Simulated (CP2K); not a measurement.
# [CH4BN2]− (SMILES N#C[BH2-]N): a first try and a second

Aim: energy and gradient of [CH4BN2]− at GFN0-xTB.

The calculation is run with CP2K 2026.2.

2 further runs of the same task are left out: 2 set aside as unsound or not needed.

## 1. Starting point

The species is [CH4BN2]− (8 atoms), meant as a singlet with charge -1. SMILES: `N#C[BH2-]N`. The coordinates come from a GFN2-xTB relaxation. This is one conformer, not always the lowest.

Bond lengths: N1–C2 1.157 Å, C2–B3 1.563 Å, B3–N4 1.566 Å, B3–H5 1.244 Å, B3–H6 1.220 Å, N4–H7 1.018 Å, N4–H8 1.018 Å. Angles: N1–C2–B3 176.8°, C2–B3–N4 109.3°, C2–B3–H5 106.6°, C2–B3–H6 109.1°, N4–B3–H5 112.6°, N4–B3–H6 109.4°, B3–N4–H7 109.5°, B3–N4–H8 108.7°, H5–B3–H6 109.7°, H7–N4–H8 105.7°.

## 2. First attempt

Input file qs.inp:

```
&GLOBAL
 PROJECT qs
 RUN_TYPE ENERGY_FORCE
 PRINT_LEVEL MEDIUM
&END GLOBAL

&FORCE_EVAL
 METHOD Quickstep
 &DFT
  CHARGE -1
  MULTIPLICITY 1
  &QS
   METHOD XTB
   EPS_DEFAULT 1.0E-10
   &XTB
    GFN_TYPE 0
    CHECK_ATOMIC_CHARGES F
   &END XTB
  &END QS
  # isolated system
  &POISSON
   PERIODIC NONE
   POISSON_SOLVER ANALYTIC
  &END POISSON
  &SCF
   SCF_GUESS ATOMIC
   EPS_SCF 1.0E-06
   MAX_SCF 97
   ADDED_MOS 2
   &DIAGONALIZATION
    ALGORITHM STANDARD
   &END DIAGONALIZATION
   &MIXING
    METHOD DIRECT_P_MIXING
    ALPHA 0.4
   &END MIXING
   &SMEAR ON
    METHOD FERMI_DIRAC
    ELECTRONIC_TEMPERATURE [K] 300
   &END SMEAR
  &END SCF
  &PRINT
   &MOMENTS
    PERIODIC F
    REFERENCE COM
    MAX_MOMENT 1
   &END MOMENTS
   &MO ON
    ENERGIES T
    OCCUPATION_NUMBERS T
    NDIGITS 6
    &EACH
     QS_SCF 0
    &END EACH
    ADD_LAST NUMERIC
   &END MO
   &HIRSHFELD OFF
   &END HIRSHFELD
  &END PRINT
 &END DFT
 # atoms, cell and kinds
 &SUBSYS
  &CELL
   ABC [angstrom] 16.1 15.4 15.9
   PERIODIC NONE
  &END CELL
  &COORD
   N      3.231129    -0.942652     3.600363
   C      1.851516    -0.182056     2.083688
   B      0.113913     0.934526    -0.027703
   N     -1.878293    -1.099273    -0.833785
   H      1.526710     1.566640    -1.798226
   H     -0.978784     2.790937     0.796387
   H     -0.969089    -2.655311    -1.506565
   H     -2.897082    -0.412830    -2.314159
  &END COORD
  &TOPOLOGY
   &CENTER_COORDINATES
   &END CENTER_COORDINATES
  &END TOPOLOGY
 &END SUBSYS
 # extra output
 &PRINT
  &FORCES ON
  &END FORCES
 &END PRINT
&END FORCE_EVAL
```

The run is started by

```console
$ OMP_NUM_THREADS=1 cp2k.psmp -i qs.inp -o qs.out
```

Standard output:

```text
CP2K| version string:                                       CP2K version 2026.2
[...]
 GLOBAL| Method name                                                        CP2K
[...]
 GLOBAL| Run type                                                   ENERGY_FORCE
[...]
                             - Atoms:                                          8
[...]
                             - Spherical basis functions:                     24
[...]
 Number of electrons:                                                         22
[...]
  Fermi energy:                                                -0.42874911265649
[...]
 TB_DIPOLE| Moment [Debye]        -11.33307655       8.01192889     -12.40069665
 TB_DIPOLE| Derivative [a.u.]       0.00000000       0.00000000       0.00000000
[...]
 ENERGY| Total FORCE_EVAL ( QS ) energy [hartree]            -12.425049511947398
 FORCES| Atomic forces [hartree/bohr]
 FORCES|   Atom     x               y               z               |f|
 FORCES|      1  1.92534274E-02 -9.91897087E-03  2.07534856E-02   2.99964601E-02
 FORCES|      2 -2.20372382E-02  1.40784702E-02 -2.56243666E-02   3.66121749E-02
 FORCES|      3 -8.45631401E-03  8.71495629E-03 -8.35303328E-03   1.47388220E-02
 FORCES|      4  9.91709608E-03 -1.21049815E-02 -6.28882888E-02   6.48059893E-02
 FORCES|      5 -1.35071552E-02 -7.24514801E-03  1.76085359E-02   2.33451483E-02
 FORCES|      6  1.19255543E-02 -2.07115918E-02 -8.12635522E-03   2.52433463E-02
 FORCES|      7 -3.18367780E-02  5.24803133E-02  1.97773708E-02   6.44895970E-02
 FORCES|      8  3.47414076E-02 -2.52930476E-02  4.68526515E-02   6.35757392E-02
 FORCES| Sum     0.00000000E+00  3.12250226E-17 -2.08166817E-17
 FORCES| Total atomic force                                       3.75278066E-17
[...]
```

Run time: 1.3 s. Hardware: 1 thread of Intel Xeon Platinum 8259CL at 2.50GHz (Skylake/Cascade Lake), shared host; peak memory 0.19 GiB.

## 3. What went wrong

The program ended normally, but the settings are unsound, so its numbers aren't properties of the molecule.

The cause is that numbers in bohr are read as ångström, which stretches the molecule by 1.89. As the program read them, the closest atoms are 1.92 Å apart, against 1.02 Å in the sound input.

## 4. Second attempt

Input file molecule.xyz:

```xyz
8

N      1.709840    -0.498830     1.905230
C      0.979780    -0.096340     1.102640
B      0.060280     0.494530    -0.014660
N     -0.993950    -0.581710    -0.441220
H      0.807900     0.829030    -0.951580
H     -0.517950     1.476900     0.421430
H     -0.512820    -1.405130    -0.797240
H     -1.533070    -0.218460    -1.224600
```

Input file job.inp:

```
&GLOBAL
 PROJECT job
 RUN_TYPE ENERGY_FORCE
 PRINT_LEVEL MEDIUM
&END GLOBAL

&FORCE_EVAL
 METHOD QS
 &DFT
  CHARGE -1
  &QS
   METHOD XTB
   EPS_DEFAULT 1.0E-10
   &XTB
    GFN_TYPE 0
    CHECK_ATOMIC_CHARGES F
   &END XTB
  &END QS
  &POISSON
   PERIODIC NONE
   POISSON_SOLVER ANALYTIC
  &END POISSON
  &SCF
   SCF_GUESS ATOMIC
   EPS_SCF 1.0E-06
   MAX_SCF 150
   ADDED_MOS 2
   &DIAGONALIZATION
    ALGORITHM STANDARD
   &END DIAGONALIZATION
   &MIXING
    METHOD DIRECT_P_MIXING
    ALPHA 0.4
   &END MIXING
   &SMEAR ON
    METHOD FERMI_DIRAC
    ELECTRONIC_TEMPERATURE [K] 300
   &END SMEAR
  &END SCF
  &PRINT
   &MOMENTS
    PERIODIC F
    REFERENCE COM
    MAX_MOMENT 1
   &END MOMENTS
   &MO ON
    ENERGIES T
    OCCUPATION_NUMBERS T
    NDIGITS 6
    &EACH
     QS_SCF 0
    &END EACH
    ADD_LAST NUMERIC
   &END MO
   &HIRSHFELD OFF
   &END HIRSHFELD
  &END PRINT
 &END DFT
 &SUBSYS
  &CELL
   ABC 13.2 12.9 13.1
   PERIODIC NONE
  &END CELL
  &TOPOLOGY
   COORD_FILE_NAME molecule.xyz
   COORD_FILE_FORMAT XYZ
   &CENTER_COORDINATES
   &END CENTER_COORDINATES
  &END TOPOLOGY
 &END SUBSYS
 &PRINT
  &FORCES ON
  &END FORCES
 &END PRINT
&END FORCE_EVAL
```

The run is started by

```console
$ OMP_NUM_THREADS=1 cp2k.psmp -i job.inp > job.out 2>&1
```

Standard output:

```text
CP2K| version string:                                       CP2K version 2026.2
[...]
 GLOBAL| Method name                                                        CP2K
[...]
 GLOBAL| Run type                                                   ENERGY_FORCE
[...]
                             - Atoms:                                          8
[...]
                             - Spherical basis functions:                     24
[...]
 Number of electrons:                                                         22
[...]
  Fermi energy:                                                -0.28596885840328
[...]
 TB_DIPOLE| Moment [Debye]         -0.63028913      -0.68943315      -1.08013909
 TB_DIPOLE| Derivative [a.u.]       0.00000000       0.00000000       0.00000000
[...]
 ENERGY| Total FORCE_EVAL ( QS ) energy [hartree]            -13.029913118557451
 FORCES| Atomic forces [hartree/bohr]
 FORCES|   Atom     x               y               z               |f|
 FORCES|      1  2.55768188E-03  2.50220461E-04  2.42762261E-03   3.53520840E-03
 FORCES|      2 -8.49178401E-03  4.38376447E-03 -1.02841679E-02   1.40389421E-02
 FORCES|      3 -1.76393615E-03 -8.06277027E-03  2.16461231E-03   8.53260111E-03
 FORCES|      4  1.25907956E-02  9.69920527E-03 -5.57545154E-03   1.68430513E-02
 FORCES|      5 -5.12246800E-03 -3.13337155E-03  5.83417122E-03   8.37229058E-03
 FORCES|      6  2.96886724E-03 -3.28170153E-03 -6.64839480E-04   4.47501387E-03
 FORCES|      7 -1.98064236E-03  8.71931875E-04  3.09512931E-03   3.77664332E-03
 FORCES|      8 -7.58514216E-04 -7.27278722E-04  3.00292343E-03   3.18148193E-03
 FORCES| Sum     2.08925759E-16 -6.28837260E-17 -1.02348685E-16
 FORCES| Total atomic force                                       2.40997073E-16
[...]
```

It took 1.3 s on 1 thread of Intel Xeon Platinum 8259CL at 2.50GHz (Skylake/Cascade Lake), shared host; peak memory 0.19 GiB.

## 5. What came out

Level: GFN0-xTB.

| quantity | value |
| --- | --- |
| total energy | -13.02991 Eh |
| HOMO energy | -12.00 eV |
| LUMO energy | -6.89 eV |
| HOMO–LUMO gap | 5.11 eV |
| dispersion energy | -4.82 kJ/mol |
| largest force on an atom | 0.866 eV/Å |

**Reading.** The first attempt's energy was +16.459 eV off this one. The largest force is 0.87 eV/Å: the shape isn't a stationary point for this species at this level.
